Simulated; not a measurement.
# A Se vacancy in antifluorite Li2Se, 95 atoms, charge +2, part 2 of 2

PAW.

**3. Single point with HSE06**

in.yaml reads:

```yaml
crystal:
  lattice:
    - [11.894604, 0.000000, 0.000000]
    - [0.000000, 11.894604, 0.000000]
    - [0.000000, 0.000000, 11.894604]
  atoms:
    - { symbol: Li, position: [0.373837, 0.123819, 0.123512] }
    - { symbol: Li, position: [0.375212, 0.120639, 0.624160] }
    - { symbol: Li, position: [0.375308, 0.624419, 0.120437] }
    - { symbol: Li, position: [0.354500, 0.645224, 0.644956] }
    - { symbol: Li, position: [0.875177, 0.124609, 0.124317] }
    - { symbol: Li, position: [0.875941, 0.123855, 0.625628] }
    - { symbol: Li, position: [0.875960, 0.625964, 0.123563] }
    - { symbol: Li, position: [0.879009, 0.624561, 0.624305] }
    - { symbol: Li, position: [0.123762, 0.374001, 0.123620] }
    - { symbol: Li, position: [0.120586, 0.375372, 0.624186] }
    - { symbol: Li, position: [0.124561, 0.875247, 0.124321] }
    - { symbol: Li, position: [0.123684, 0.876094, 0.625704] }
    - { symbol: Li, position: [0.624472, 0.375398, 0.120458] }
    - { symbol: Li, position: [0.645351, 0.354588, 0.645147] }
    - { symbol: Li, position: [0.625832, 0.876071, 0.123473] }
    - { symbol: Li, position: [0.624447, 0.879167, 0.624208] }
    - { symbol: Li, position: [0.123786, 0.123808, 0.373677] }
    - { symbol: Li, position: [0.124484, 0.124630, 0.874896] }
    - { symbol: Li, position: [0.120614, 0.624488, 0.375096] }
    - { symbol: Li, position: [0.123710, 0.625842, 0.875784] }
    - { symbol: Li, position: [0.624418, 0.120807, 0.374988] }
    - { symbol: Li, position: [0.625716, 0.123812, 0.875718] }
    - { symbol: Li, position: [0.645304, 0.645382, 0.354228] }
    - { symbol: Li, position: [0.624422, 0.624583, 0.878867] }
    - { symbol: Li, position: [0.124775, 0.124801, 0.124493] }
    - { symbol: Li, position: [0.124000, 0.124037, 0.625792] }
    - { symbol: Li, position: [0.124057, 0.626110, 0.123812] }
    - { symbol: Li, position: [0.120865, 0.624714, 0.624467] }
    - { symbol: Li, position: [0.626050, 0.124028, 0.123767] }
    - { symbol: Li, position: [0.624692, 0.120867, 0.624414] }
    - { symbol: Li, position: [0.624698, 0.624782, 0.120626] }
    - { symbol: Li, position: [0.645258, 0.645156, 0.644952] }
    - { symbol: Li, position: [0.354753, 0.354738, 0.354507] }
    - { symbol: Li, position: [0.375233, 0.375323, 0.879004] }
    - { symbol: Li, position: [0.375314, 0.879249, 0.375123] }
    - { symbol: Li, position: [0.373862, 0.875990, 0.875719] }
    - { symbol: Li, position: [0.879182, 0.375457, 0.375072] }
    - { symbol: Li, position: [0.875909, 0.374046, 0.875804] }
    - { symbol: Li, position: [0.875939, 0.876083, 0.373693] }
    - { symbol: Li, position: [0.875130, 0.875303, 0.874910] }
    - { symbol: Li, position: [0.375578, 0.375516, 0.120712] }
    - { symbol: Li, position: [0.354681, 0.354711, 0.645293] }
    - { symbol: Li, position: [0.374085, 0.876203, 0.123728] }
    - { symbol: Li, position: [0.375599, 0.879369, 0.624476] }
    - { symbol: Li, position: [0.876300, 0.374046, 0.123817] }
    - { symbol: Li, position: [0.879363, 0.375713, 0.624555] }
    - { symbol: Li, position: [0.875470, 0.875496, 0.124540] }
    - { symbol: Li, position: [0.876218, 0.876246, 0.625840] }
    - { symbol: Li, position: [0.375576, 0.120901, 0.375218] }
    - { symbol: Li, position: [0.374056, 0.123981, 0.875997] }
    - { symbol: Li, position: [0.354668, 0.645653, 0.354397] }
    - { symbol: Li, position: [0.375551, 0.624616, 0.879074] }
    - { symbol: Li, position: [0.876238, 0.124095, 0.373910] }
    - { symbol: Li, position: [0.875414, 0.124865, 0.875204] }
    - { symbol: Li, position: [0.879346, 0.624779, 0.375359] }
    - { symbol: Li, position: [0.876270, 0.626125, 0.876085] }
    - { symbol: Li, position: [0.120959, 0.375539, 0.375313] }
    - { symbol: Li, position: [0.123949, 0.374180, 0.876053] }
    - { symbol: Li, position: [0.123992, 0.876285, 0.373901] }
    - { symbol: Li, position: [0.124795, 0.875375, 0.875208] }
    - { symbol: Li, position: [0.645461, 0.354858, 0.354522] }
    - { symbol: Li, position: [0.624657, 0.375606, 0.879099] }
    - { symbol: Li, position: [0.624761, 0.879437, 0.375298] }
    - { symbol: Li, position: [0.626048, 0.876313, 0.875948] }
    - { symbol: Se, position: [0.999972, 0.000023, 0.999717] }
    - { symbol: Se, position: [0.999937, 0.000051, 0.499757] }
    - { symbol: Se, position: [0.999967, 0.500031, 0.999853] }
    - { symbol: Se, position: [0.999979, 0.500088, 0.499792] }
    - { symbol: Se, position: [0.499917, 0.000017, 0.999753] }
    - { symbol: Se, position: [0.500005, 0.000078, 0.499721] }
    - { symbol: Se, position: [0.500009, 0.500015, 0.999775] }
    - { symbol: Se, position: [0.250284, 0.250379, 0.999771] }
    - { symbol: Se, position: [0.250516, 0.250534, 0.499704] }
    - { symbol: Se, position: [0.250340, 0.749610, 0.999751] }
    - { symbol: Se, position: [0.250418, 0.749635, 0.499773] }
    - { symbol: Se, position: [0.749613, 0.250402, 0.999768] }
    - { symbol: Se, position: [0.749538, 0.250585, 0.499778] }
    - { symbol: Se, position: [0.749635, 0.749756, 0.999753] }
    - { symbol: Se, position: [0.749498, 0.749576, 0.499845] }
    - { symbol: Se, position: [0.250334, 0.000024, 0.250077] }
    - { symbol: Se, position: [0.250273, 0.000013, 0.749396] }
    - { symbol: Se, position: [0.250527, 0.499972, 0.250329] }
    - { symbol: Se, position: [0.250396, 0.499986, 0.749355] }
    - { symbol: Se, position: [0.749647, 0.000088, 0.250121] }
    - { symbol: Se, position: [0.749601, 0.000086, 0.749384] }
    - { symbol: Se, position: [0.749576, 0.500083, 0.250209] }
    - { symbol: Se, position: [0.749521, 0.500164, 0.749353] }
    - { symbol: Se, position: [0.000028, 0.250359, 0.250125] }
    - { symbol: Se, position: [0.999964, 0.250413, 0.749394] }
    - { symbol: Se, position: [0.000032, 0.749698, 0.250130] }
    - { symbol: Se, position: [0.999976, 0.749663, 0.749440] }
    - { symbol: Se, position: [0.499962, 0.250541, 0.250223] }
    - { symbol: Se, position: [0.499978, 0.250503, 0.749293] }
    - { symbol: Se, position: [0.500014, 0.749618, 0.250195] }
    - { symbol: Se, position: [0.500028, 0.749513, 0.749228] }
  symmetry: { detect: false }
kpoints:
  mp_grid: { grid: [1, 1, 1], shift: [0.25, 0.25, 0.25] }
hamiltonian:
  xc: hse06
total_charge: 2
scf:
  occupations: { method: fermi_dirac, width: 0.01 }
output:
  forces: true
  eigenvalues: true
  populations: true
  charged_corrections: { epsilon: 8 }
  eigenstates: { kpoints: [[0.25, 0.25, 0.25]], e_range: [-6.0, 6.0], localisation: true }
```

The run is started by

```console
$ dft run in.yaml --threads 8 --pin off --max-ram 118750MiB --runs-dir r --events-out ev --progress --plain --backend cuda --devices 0,
```

From the report of the run (the log itself wasn't saved):

```tsv
item	value
plane waves	32987
k points	1
bands	438
electrons	686
SCF iterations	19
outer exchange loops	2
free energy (eV)	-182827.5336
E at zero smearing (eV)	-182827.5336
Fermi energy (eV)	4.379
largest force (eV/Å)	0.049 on atom 79
monopole term (eV)	0.859
```

It took 52 s on 1 × NVIDIA GB300 Max-Q with 8 threads of Arm Neoverse-V2, shared host; peak host memory 5.6 GiB.

Top filled level 2.728 eV, lowest empty level 6.024 eV: 3.30 eV apart at the single k point (¼, ¼, ¼). This point lies off Γ, so the spacing can exceed the gap by much.

Frontier states and how far they spread:

```tsv
level (eV)	spin	filling	atoms sharing it	main element	its share	largest atom
-0.29	both	2.00	34.2	Se	0.73	–
-0.29	both	2.00	34.1	Se	0.73	–
-0.22	both	2.00	30.1	Se	0.74	Se65 (0.11)
-0.22	both	2.00	30.1	Se	0.74	Se65 (0.11)
-0.19	both	2.00	39.9	Se	0.75	–
0.00	both	2.00	45.9	Se	0.77	–
0.00	both	2.00	45.9	Se	0.77	–
3.30	both	0.00	14.7	Li	0.85	–
```

Forces by HSE06 reach 0.05 eV/Å at most on these atoms (on Se79).

**4. Nudged elastic band for the jump**

in.yaml reads:

```yaml
crystal:
  lattice:
    - [11.894604, 0.000000, 0.000000]
    - [0.000000, 11.894604, 0.000000]
    - [0.000000, 0.000000, 11.894604]
  atoms:
    - { symbol: Li, position: [0.373837, 0.123819, 0.123512] }
    - { symbol: Li, position: [0.375212, 0.120639, 0.624160] }
    - { symbol: Li, position: [0.375308, 0.624419, 0.120437] }
    - { symbol: Li, position: [0.354500, 0.645224, 0.644956] }
    # ... 9 atom lines left out here ...
    - { symbol: Li, position: [0.645351, 0.354588, 0.645147] }
    # ... 8 atom lines left out here ...
    - { symbol: Li, position: [0.645304, 0.645382, 0.354228] }
    # ... 8 atom lines left out here ...
    - { symbol: Li, position: [0.645258, 0.645156, 0.644952] }
    - { symbol: Li, position: [0.354753, 0.354738, 0.354507] }
    # ... 8 atom lines left out here ...
    - { symbol: Li, position: [0.354681, 0.354711, 0.645293] }
    # ... 8 atom lines left out here ...
    - { symbol: Li, position: [0.354668, 0.645653, 0.354397] }
    # ... 9 atom lines left out here ...
    - { symbol: Li, position: [0.645461, 0.354858, 0.354522] }
    # ... 33 atom lines left out here ...
    - { symbol: Se, position: [0.500028, 0.749513, 0.749228] }
  symmetry: { detect: false }
kpoints:
  mp_grid: { grid: [1, 1, 1], shift: [0.25, 0.25, 0.25] }
hamiltonian:
  xc: pbesol
total_charge: 2
scf:
  occupations: { method: fermi_dirac, width: 0.01 }
neb:
  images: 5
  f_tol: 0.06
  max_iterations: 90
  relax_end_points: true
  final_atoms:
    - { symbol: Li, position: [0.373837, 0.123819, 0.123512] }
    - { symbol: Li, position: [0.375212, 0.120639, 0.624160] }
    - { symbol: Li, position: [0.375308, 0.624419, 0.120437] }
    - { symbol: Li, position: [0.354500, 0.645224, 0.644956] }
    # ... 9 atom lines left out here ...
    - { symbol: Li, position: [0.645351, 0.354588, 0.645147] }
    # ... 8 atom lines left out here ...
    - { symbol: Li, position: [0.645304, 0.645382, 0.354228] }
    # ... 8 atom lines left out here ...
    - { symbol: Li, position: [0.645258, 0.645156, 0.644952] }
    - { symbol: Li, position: [0.354753, 0.354738, 0.354507] }
    # ... 8 atom lines left out here ...
    - { symbol: Li, position: [0.354681, 0.354711, 0.645293] }
    # ... 8 atom lines left out here ...
    - { symbol: Li, position: [0.354668, 0.645653, 0.354397] }
    # ... 9 atom lines left out here ...
    - { symbol: Li, position: [0.645461, 0.354858, 0.354522] }
    # ... 33 atom lines left out here ...
    - { symbol: Se, position: [0.500000, 0.500000, 0.500000] }
```

The run is started by

```console
$ dft run in.yaml --threads 8 --pin off --max-ram 118750MiB --runs-dir r --events-out ev --progress --plain --backend cuda --devices 0,
```

Only the run's report was kept, not its log:

```tsv
item	value
plane waves	32987
k points	1
bands	438
electrons	686
SCF iterations of the last step	5
free energy (eV)	-181267.1015
E at zero smearing (eV)	-181267.1015
Fermi energy (eV)	4.757
largest force (eV/Å)	0.009 on atom 32
```

It took 84 s on 1 × NVIDIA GB300 Max-Q with 8 threads of Arm Neoverse-V2, shared host; peak host memory 3.3 GiB.

Images of the final band:

```tsv
image	path (Å)	energy (eV)	Se95: x	y	z (Å)
0	0.00	0.000	5.948	8.916	8.913
1	0.94	0.477	5.944	8.537	8.463
2	1.89	1.428	5.945	8.167	7.793
3	2.83	1.844	5.948	7.857	7.017
4	3.78	1.428	5.950	7.078	6.705
5	4.73	0.480	5.950	6.407	6.333
6	5.67	0.000	5.946	5.954	5.951
```

At the highest image the nearest atoms to Se95 are Li32 at 2.27 Å, Li4 at 2.27 Å, Li44 at 2.78 Å, Li23 at 2.79 Å, Li51 at 2.79 Å.

The barrier read from these images is 1.84 eV, at the single k point (¼, ¼, ¼) in a cell of 95 atoms.

**5. HSE06 on the same atoms**

in.yaml reads:

```yaml
crystal:
  lattice:
    - [11.894604, 0.000000, 0.000000]
    - [0.000000, 11.894604, 0.000000]
    - [0.000000, 0.000000, 11.894604]
  atoms:
    - { symbol: Li, position: [0.372772, 0.125228, 0.124188] }
    - { symbol: Li, position: [0.377538, 0.119809, 0.622676] }
    - { symbol: Li, position: [0.377727, 0.626914, 0.129954] }
    - { symbol: Li, position: [0.316259, 0.625231, 0.625804] }
    - { symbol: Li, position: [0.876717, 0.125534, 0.124002] }
    - { symbol: Li, position: [0.872969, 0.124168, 0.625008] }
    - { symbol: Li, position: [0.873011, 0.624734, 0.125316] }
    - { symbol: Li, position: [0.891313, 0.625893, 0.623396] }
    - { symbol: Li, position: [0.126252, 0.375698, 0.127978] }
    - { symbol: Li, position: [0.119466, 0.371384, 0.624500] }
    - { symbol: Li, position: [0.124920, 0.875250, 0.121831] }
    - { symbol: Li, position: [0.120421, 0.879228, 0.624160] }
    - { symbol: Li, position: [0.624893, 0.377041, 0.121488] }
    - { symbol: Li, position: [0.637596, 0.369567, 0.640008] }
    - { symbol: Li, position: [0.624193, 0.874801, 0.129477] }
    - { symbol: Li, position: [0.624687, 0.859180, 0.606252] }
    - { symbol: Li, position: [0.125040, 0.127706, 0.374301] }
    - { symbol: Li, position: [0.126242, 0.121551, 0.873766] }
    - { symbol: Li, position: [0.120252, 0.625386, 0.370250] }
    - { symbol: Li, position: [0.119361, 0.625168, 0.878171] }
    - { symbol: Li, position: [0.624089, 0.120038, 0.374689] }
    - { symbol: Li, position: [0.624965, 0.128132, 0.872444] }
    - { symbol: Li, position: [0.624496, 0.643402, 0.391912] }
    - { symbol: Li, position: [0.637373, 0.609439, 0.880559] }
    - { symbol: Li, position: [0.123209, 0.125733, 0.124246] }
    - { symbol: Li, position: [0.127000, 0.124390, 0.625127] }
    - { symbol: Li, position: [0.126903, 0.624756, 0.125629] }
    - { symbol: Li, position: [0.108720, 0.626010, 0.623583] }
    - { symbol: Li, position: [0.627195, 0.125524, 0.124487] }
    - { symbol: Li, position: [0.622288, 0.120281, 0.622893] }
    - { symbol: Li, position: [0.622381, 0.627106, 0.129926] }
    - { symbol: Li, position: [0.683839, 0.625966, 0.626182] }
    - { symbol: Li, position: [0.358835, 0.356607, 0.356694] }
    - { symbol: Li, position: [0.373896, 0.371710, 0.877711] }
    - { symbol: Li, position: [0.369937, 0.877117, 0.372378] }
    - { symbol: Li, position: [0.358999, 0.892752, 0.892904] }
    - { symbol: Li, position: [0.875908, 0.376336, 0.375303] }
    - { symbol: Li, position: [0.880492, 0.369868, 0.879725] }
    - { symbol: Li, position: [0.882610, 0.880487, 0.369249] }
    - { symbol: Li, position: [0.875930, 0.874175, 0.873153] }
    - { symbol: Li, position: [0.374949, 0.377186, 0.121696] }
    - { symbol: Li, position: [0.362177, 0.369310, 0.640332] }
    - { symbol: Li, position: [0.376024, 0.874963, 0.129782] }
    - { symbol: Li, position: [0.375991, 0.858108, 0.606198] }
    - { symbol: Li, position: [0.873716, 0.375901, 0.128198] }
    - { symbol: Li, position: [0.880357, 0.371650, 0.624612] }
    - { symbol: Li, position: [0.874962, 0.875433, 0.122005] }
    - { symbol: Li, position: [0.879939, 0.879568, 0.624400] }
    - { symbol: Li, position: [0.375730, 0.120266, 0.374869] }
    - { symbol: Li, position: [0.375079, 0.128257, 0.872612] }
    - { symbol: Li, position: [0.375610, 0.643497, 0.391654] }
    - { symbol: Li, position: [0.361982, 0.609395, 0.881186] }
    - { symbol: Li, position: [0.874944, 0.127938, 0.374485] }
    - { symbol: Li, position: [0.873708, 0.121844, 0.873949] }
    - { symbol: Li, position: [0.879664, 0.625654, 0.370567] }
    - { symbol: Li, position: [0.880385, 0.625271, 0.878378] }
    - { symbol: Li, position: [0.124059, 0.376580, 0.375522] }
    - { symbol: Li, position: [0.119410, 0.369977, 0.879944] }
    - { symbol: Li, position: [0.117382, 0.880569, 0.369408] }
    - { symbol: Li, position: [0.123989, 0.874402, 0.873401] }
    - { symbol: Li, position: [0.641080, 0.356767, 0.356790] }
    - { symbol: Li, position: [0.626115, 0.372028, 0.877928] }
    - { symbol: Li, position: [0.630006, 0.877378, 0.372654] }
    - { symbol: Li, position: [0.641002, 0.892991, 0.892999] }
    - { symbol: Se, position: [0.999931, 0.999294, 0.997683] }
    - { symbol: Se, position: [0.000080, 0.006931, 0.499381] }
    - { symbol: Se, position: [0.999972, 0.499430, 0.004612] }
    - { symbol: Se, position: [0.999889, 0.497128, 0.497978] }
    - { symbol: Se, position: [0.500094, 0.000961, 0.999832] }
    - { symbol: Se, position: [0.499859, 0.996438, 0.498161] }
    - { symbol: Se, position: [0.499871, 0.502162, 0.996896] }
    - { symbol: Se, position: [0.250180, 0.249488, 0.000163] }
    - { symbol: Se, position: [0.254136, 0.252277, 0.501374] }
    - { symbol: Se, position: [0.254145, 0.748380, 0.997723] }
    - { symbol: Se, position: [0.227443, 0.755085, 0.494316] }
    - { symbol: Se, position: [0.749753, 0.249577, 0.000203] }
    - { symbol: Se, position: [0.745749, 0.252206, 0.501398] }
    - { symbol: Se, position: [0.745746, 0.748388, 0.997421] }
    - { symbol: Se, position: [0.772615, 0.755635, 0.494738] }
    - { symbol: Se, position: [0.248806, 0.001562, 0.248024] }
    - { symbol: Se, position: [0.256146, 0.994456, 0.746717] }
    - { symbol: Se, position: [0.256156, 0.503063, 0.255330] }
    - { symbol: Se, position: [0.237541, 0.494669, 0.755082] }
    - { symbol: Se, position: [0.751174, 0.001665, 0.248108] }
    - { symbol: Se, position: [0.743822, 0.994467, 0.746686] }
    - { symbol: Se, position: [0.743853, 0.503126, 0.255243] }
    - { symbol: Se, position: [0.762336, 0.494859, 0.755131] }
    - { symbol: Se, position: [0.999993, 0.252011, 0.250495] }
    - { symbol: Se, position: [0.999938, 0.245210, 0.750257] }
    - { symbol: Se, position: [0.999901, 0.750411, 0.242955] }
    - { symbol: Se, position: [0.000071, 0.751639, 0.752478] }
    - { symbol: Se, position: [0.499868, 0.249882, 0.248783] }
    - { symbol: Se, position: [0.500061, 0.253088, 0.747421] }
    - { symbol: Se, position: [0.500200, 0.751455, 0.253673] }
    - { symbol: Se, position: [0.500035, 0.660539, 0.589950] }
  symmetry: { detect: false }
kpoints:
  mp_grid: { grid: [1, 1, 1], shift: [0.25, 0.25, 0.25] }
hamiltonian:
  xc: hse06
total_charge: 2
scf:
  occupations: { method: fermi_dirac, width: 0.01 }
output:
  forces: true
  eigenvalues: true
  populations: true
  charged_corrections: { epsilon: 8 }
  eigenstates: { kpoints: [[0.25, 0.25, 0.25]], e_range: [-6.0, 6.0], localisation: true }
```

The run is started by

```console
$ dft run in.yaml --threads 8 --pin off --max-ram 118750MiB --runs-dir r --events-out ev --progress --plain --backend cuda --devices 0,
```

From the report of the run (the log itself wasn't saved):

```tsv
item	value
plane waves	32987
k points	1
bands	438
electrons	686
SCF iterations	19
outer exchange loops	2
free energy (eV)	-182825.5681
E at zero smearing (eV)	-182825.5681
Fermi energy (eV)	4.681
largest force (eV/Å)	0.056 on atom 95
monopole term (eV)	0.859
```

Run time: 50 s. Hardware: 1 × NVIDIA GB300 Max-Q with 8 threads of Arm Neoverse-V2, shared host; peak host memory 5.6 GiB.

Spacing of the frontier levels at the single k point (¼, ¼, ¼): 3.48 eV (2.943 to 6.418 eV). This point lies off Γ, so the spacing can exceed the gap by much.

Frontier states and how far they spread:

```tsv
level (eV)	spin	filling	atoms sharing it	main element	its share	largest atom
-0.46	both	2.00	37.4	Se	0.74	–
-0.44	both	2.00	42.2	Se	0.74	–
-0.36	both	2.00	39.5	Se	0.74	–
-0.31	both	2.00	44.1	Se	0.75	–
-0.08	both	2.00	15.0	Se	0.74	Se95 (0.18)
0.00	both	2.00	5.6	Se	0.78	Se95 (0.41)
3.48	both	0.00	24.7	Li	0.81	–
3.81	both	0.00	30.2	Li	0.78	–
```

**6. Results**

This closing draws on all 2 parts.

```
                   level         time  top filled to lowest empty (eV)
      PBEsol, relaxation  6.8 s (GPU)                             2.40
                   HSE06   52 s (GPU)                             3.30
HSE06, at the band's top   50 s (GPU)                             3.48
```

| quantity | value |
| --- | --- |
| relaxation | 4 recorded steps, 1.98 eV gained |
| largest shift | 0.46 Å (Li32) |
| barrier forwards, backwards | 1.84, 1.84 eV |
| jump | Se by 4.19 Å |
| band iterations | 13 |
| top less start by HSE06 | 1.97 eV |

The relaxation lowers the energy by 1.98 eV; the largest shift is 0.46 Å (Li32). The PBEsol barrier is 1.84 eV forwards and 1.84 eV back, about 71 times kT at 300 K, without charge corrections. The cell's size and k points aren't converged for it. The top is a first-order saddle. On the same two geometries HSE06 gives 1.97 eV. At the same k points, PBEsol gives a spacing 0.90 eV smaller than the 3.30 eV of HSE06. In a defect cell this spacing can involve defect levels, so it need not be the gap. Spin–orbit coupling is left out, which matters for the band edges of the heavier elements here.
